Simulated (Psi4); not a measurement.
**CH3BFNO (SMILES NC1(F)BO1): M06-2X/6-31G(d) (spherical functions)**

Aim: the vertical ionisation energy of CH3BFNO at M06-2X/6-31G* (spherical functions), from 2 runs. 

The calculation is run with Psi4 1.11.

2 further runs of the same task are left out: 2 set aside as unsound or not needed.

## 1. The molecule

CH3BFNO: 8 atoms, total charge 0, spin state singlet. SMILES: `NC1(F)BO1`. The shape is that of a PBE0-D4/def2-TZVP optimisation. This is one conformer, not always the lowest.

Bond lengths: N1–C2 1.387 Å, C2–F3 1.372 Å, C2–B4 1.510 Å, C2–O5 1.462 Å, B4–O5 1.335 Å, N1–H6 1.009 Å, N1–H7 1.013 Å, B4–H8 1.182 Å. Some angles: N1–C2–F3 113.8°, N1–C2–B4 127.1°, N1–C2–O5 115.3°, F3–C2–B4 118.6°, F3–C2–O5 108.3°, B4–C2–O5 53.3°, C2–B4–O5 61.5°, C2–O5–B4 65.2°, C2–N1–H6 112.2°, C2–N1–H7 112.6°.

## 2. The energy at M06-2X/6-31G(d) (spherical functions)

calc.in reads:

```
memory 2.2 GB

molecule {
  0 1
  N
  C 1 1.386838
  F 2 1.372252 1 113.81735
  B 2 1.510109 3 118.63327 1 172.80326
  O 4 1.334943 2 61.48613 3 92.20994
  H 1 1.009089 2 112.17406 3 84.90224
  H 1 1.013371 6 110.34172 2 126.41103
  H 4 1.182289 5 137.74032 2 178.17212
  units angstrom
  symmetry c1
}

set basis 6-31G*
set puream true
set e_convergence 1e-09
set d_convergence 1e-08
set scf_type pk
set dft_radial_points 99
set dft_spherical_points 590

e_tot, wfn = energy('m06-2x', return_wfn=True)
oeprop(wfn, 'WIBERG_LOWDIN_INDICES', 'MULLIKEN_CHARGES', 'MAYER_INDICES', title='M06-2X')
print_variables()
```

Started as:

```bash
$ psi4 calc.in calc.out -n 1
```

calc.out:

```text
[...]
  Running in c1 symmetry.
[...]
  Nuclear repulsion =  167.411303475654478
[...]
  Multiplicity = 1
[...]
  Nalpha       = 19
  Nbeta        = 19
[...]
    Number of basis functions: 76
[...]
   @RKS iter   1:  -294.29964845085794   -3.22326e-01   7.79502e-03 DIIS/ADIIS
[...]
   @RKS iter  12:  -294.44510580880666   -6.36646e-12   8.77141e-09 DIIS
[...]
    Orbital Energies [Eh]
    ---------------------
    Doubly Occupied:
       1A    -25.237515     2A    -19.677202     3A    -14.759870
       4A    -10.684194     5A     -7.083045     6A     -1.346879
       7A     -1.193657     8A     -1.012811     9A     -0.727484
      10A     -0.637986    11A     -0.613986    12A     -0.588853
      13A     -0.560168    14A     -0.513503    15A     -0.499629
      16A     -0.455285    17A     -0.435684    18A     -0.349303
      19A     -0.338559
[...]
  @RKS Final Energy:  -294.44510580880666
   => Energetics <=
    Nuclear Repulsion Energy =            167.4113034756544778
    One-Electron Energy =                -735.7222657751510724
    Two-Electron Energy =                 291.4479463560192016
    DFT Exchange-Correlation Energy =     -17.5820898653292232
    Empirical Dispersion Energy =           0.0000000000000000
    VV10 Nonlocal Energy =                  0.0000000000000000
    Total Energy =                       -294.4451058088066588
[...]
 Multipole Moments:
 ------------------------------------------------------------------------------------
     Multipole            Electronic (a.u.)      Nuclear  (a.u.)        Total (a.u.)
 ------------------------------------------------------------------------------------
 L = 1.  Multiply by 2.5417464519 to convert [e a0] to [Debye]
 Dipole X            :          0.2885949           -0.9505592           -0.6619643
 Dipole Y            :         -1.1724918            1.1707035           -0.0017883
 Dipole Z            :          2.8880462           -3.3453869           -0.4573407
 Magnitude           :                                                    0.8045871
[...]
  Mulliken Charges: (a.u.)
   Center  Symbol    Alpha    Beta     Spin     Total
       1     N     3.88718  3.88718  0.00000 -0.77437
       2     C     2.73757  2.73757  0.00000  0.52485
       3     F     4.67398  4.67398  0.00000 -0.34795
       4     B     2.37109  2.37109  0.00000  0.25782
       5     O     4.19035  4.19035  0.00000 -0.38070
       6     H     0.32524  0.32524  0.00000  0.34953
       7     H     0.32888  0.32888  0.00000  0.34223
       8     H     0.48571  0.48571  0.00000  0.02858
   Total alpha = 19.00000, Total beta = 19.00000, Total charge = -0.00000
[...]
```

It took 19 s on 1 thread of Intel Xeon 6975P-C (Granite Rapids), shared host; peak memory 1.4 GiB.

## 3. The doublet cation: energy and forces at UM06-2X/6-31G(d) (spherical functions)

job.py reads:

```python
import psi4

psi4.set_memory('2200 MB')
psi4.set_num_threads(1)
psi4.core.set_output_file('run.log', False)

m = psi4.geometry("""
1 2
N     -0.81447196     2.17016148     0.34884344
C      0.10223418    -0.11565124    -0.54726469
F      0.23073556    -0.25076666    -3.13373283
B      0.63797154    -2.47024999     0.97339793
O      2.54527212    -0.89384046     0.48244708
H     -2.72026076     2.21116854     0.39948810
H     -0.14229638     3.66909224    -0.63532592
H      0.33485947    -4.42781728     2.00670017
units au
symmetry c1
no_reorient
no_com
""")

options = {'basis': '6-31G*', 'reference': 'uks', 'puream': True, 'e_convergence': 1e-09, 'd_convergence': 1e-08, 'scf_type': 'pk', 'dft_radial_points': 99, 'dft_spherical_points': 590, 'maxiter': 100}
psi4.set_options(options)

result, w = psi4.gradient("M06-2X", molecule=m, return_wfn=True)
psi4.oeprop(w, "DIPOLE", "MAYER_INDICES", "LOWDIN_CHARGES", title="M06-2X")
print('gradient / Eh bohr^-1')
print(result.np.round(6))
print(f'energy = {w.energy():.10f} Eh')
```

Started as:

```bash
$ python job.py
```

run.log:

```text
[...]
  Running in c1 symmetry.
[...]
  Nuclear repulsion =  167.411286307521351
[...]
  Multiplicity = 2
[...]
  Nalpha       = 19
  Nbeta        = 18
[...]
    Number of basis functions: 76
[...]
   @UKS iter   1:  -293.92150103774321    5.58202e-02   7.29943e-03 DIIS/ADIIS
[...]
   @UKS iter  21:  -294.05574684480479   -2.50111e-12   5.05677e-09 DIIS
[...]
   @S^2 Observed:                7.568665399E-01
[...]
    Orbital Energies [Eh]
    ---------------------
    Alpha Occupied:
       1A    -25.523837     2A    -19.979851     3A    -15.067818
       4A    -10.991948     5A     -7.367703     6A     -1.625498
       7A     -1.491685     8A     -1.311402     9A     -1.019294
      10A     -0.926112    11A     -0.897257    12A     -0.875368
      13A     -0.835073    14A     -0.789234    15A     -0.765161
      16A     -0.725614    17A     -0.716929    18A     -0.653157
      19A     -0.636166
    Alpha Virtual:
      20A     -0.223690    21A     -0.115695    22A     -0.088855
      23A     -0.069784    24A     -0.041419    25A     -0.018536
[...]
  @UKS Final Energy:  -294.05574684480479
   => Energetics <=
    Nuclear Repulsion Energy =            167.4112863075213511
    One-Electron Energy =                -725.0603457867758834
    Two-Electron Energy =                 280.9753700235616520
    DFT Exchange-Correlation Energy =     -17.3820573891118713
    Empirical Dispersion Energy =           0.0000000000000000
    VV10 Nonlocal Energy =                  0.0000000000000000
    Total Energy =                       -294.0557468448047871
[...]
  -Total Gradient:
     Atom            X                  Y                   Z
    ------   -----------------  -----------------  -----------------
       1       -0.000316467244     0.011666516962     0.013542495146
       2       -0.019313627491    -0.054533700023     0.077035223624
       3        0.002154645731    -0.005374184400    -0.044420114848
       4       -0.043355558522     0.050676657333    -0.033015345561
       5        0.036981248535     0.011958407070    -0.007560073236
       6        0.015082581233    -0.005472756254    -0.022022240887
       7       -0.000955409769    -0.007317971466     0.013158371065
       8        0.009681994105    -0.001662774034     0.003262358389
[...]
 Multipole Moments:
 ------------------------------------------------------------------------------------
     Multipole            Electronic (a.u.)      Nuclear  (a.u.)        Total (a.u.)
 ------------------------------------------------------------------------------------
 L = 1.  Multiply by 2.5417464519 to convert [e a0] to [Debye]
 Dipole X            :        -18.5798416           18.0130584           -0.5667833
 Dipole Y            :          5.8313451           -5.8092072            0.0221379
 Dipole Z            :         18.8032209          -18.5478509            0.2553700
 Magnitude           :                                                    0.6220508
[...]
```

On the terminal:

```text
gradient / Eh bohr^-1
[[-0.000316  0.011667  0.013542]
 [-0.019314 -0.054534  0.077035]
 [ 0.002155 -0.005374 -0.04442 ]
 [-0.043356  0.050677 -0.033015]
 [ 0.036981  0.011958 -0.00756 ]
 [ 0.015083 -0.005473 -0.022022]
 [-0.000955 -0.007318  0.013158]
 [ 0.009682 -0.001663  0.003262]]
energy = -294.0557468448 Eh
```

Wall time 52 s (1 thread of Intel Xeon 6975P-C (Granite Rapids), shared host); peak memory 1.3 GiB.

## 4. Summary of results

Level: M06-2X/6-31G* (spherical functions).

```
                                          quantity          value
                     singlet CH3BFNO: total energy  -294.44511 Eh
                    singlet CH3BFNO: dipole moment         2.05 D
                      singlet CH3BFNO: HOMO energy       -9.21 eV
                      singlet CH3BFNO: LUMO energy        0.80 eV
                    singlet CH3BFNO: HOMO–LUMO gap       10.01 eV
                      doublet cation: total energy  -294.05575 Eh
doublet cation: HOMO energy (highest over α and β)      -16.24 eV
 doublet cation: LUMO energy (lowest over α and β)      -12.02 eV
                              doublet cation: ⟨S²⟩          0.757
          doublet cation: largest force on an atom     4.954 eV/Å
vertical ionisation energy (to the doublet cation)      10.595 eV
```

**Reading.** The vertical ionisation energy comes to 10.59 eV (1022 kJ/mol). −ε(HOMO) before ionisation, 9.21 eV, is 1.38 eV below this ionisation energy. Mulliken charges (singlet CH3BFNO) run from -0.77 on N1 to +0.52 on C2; they depend strongly on the basis.
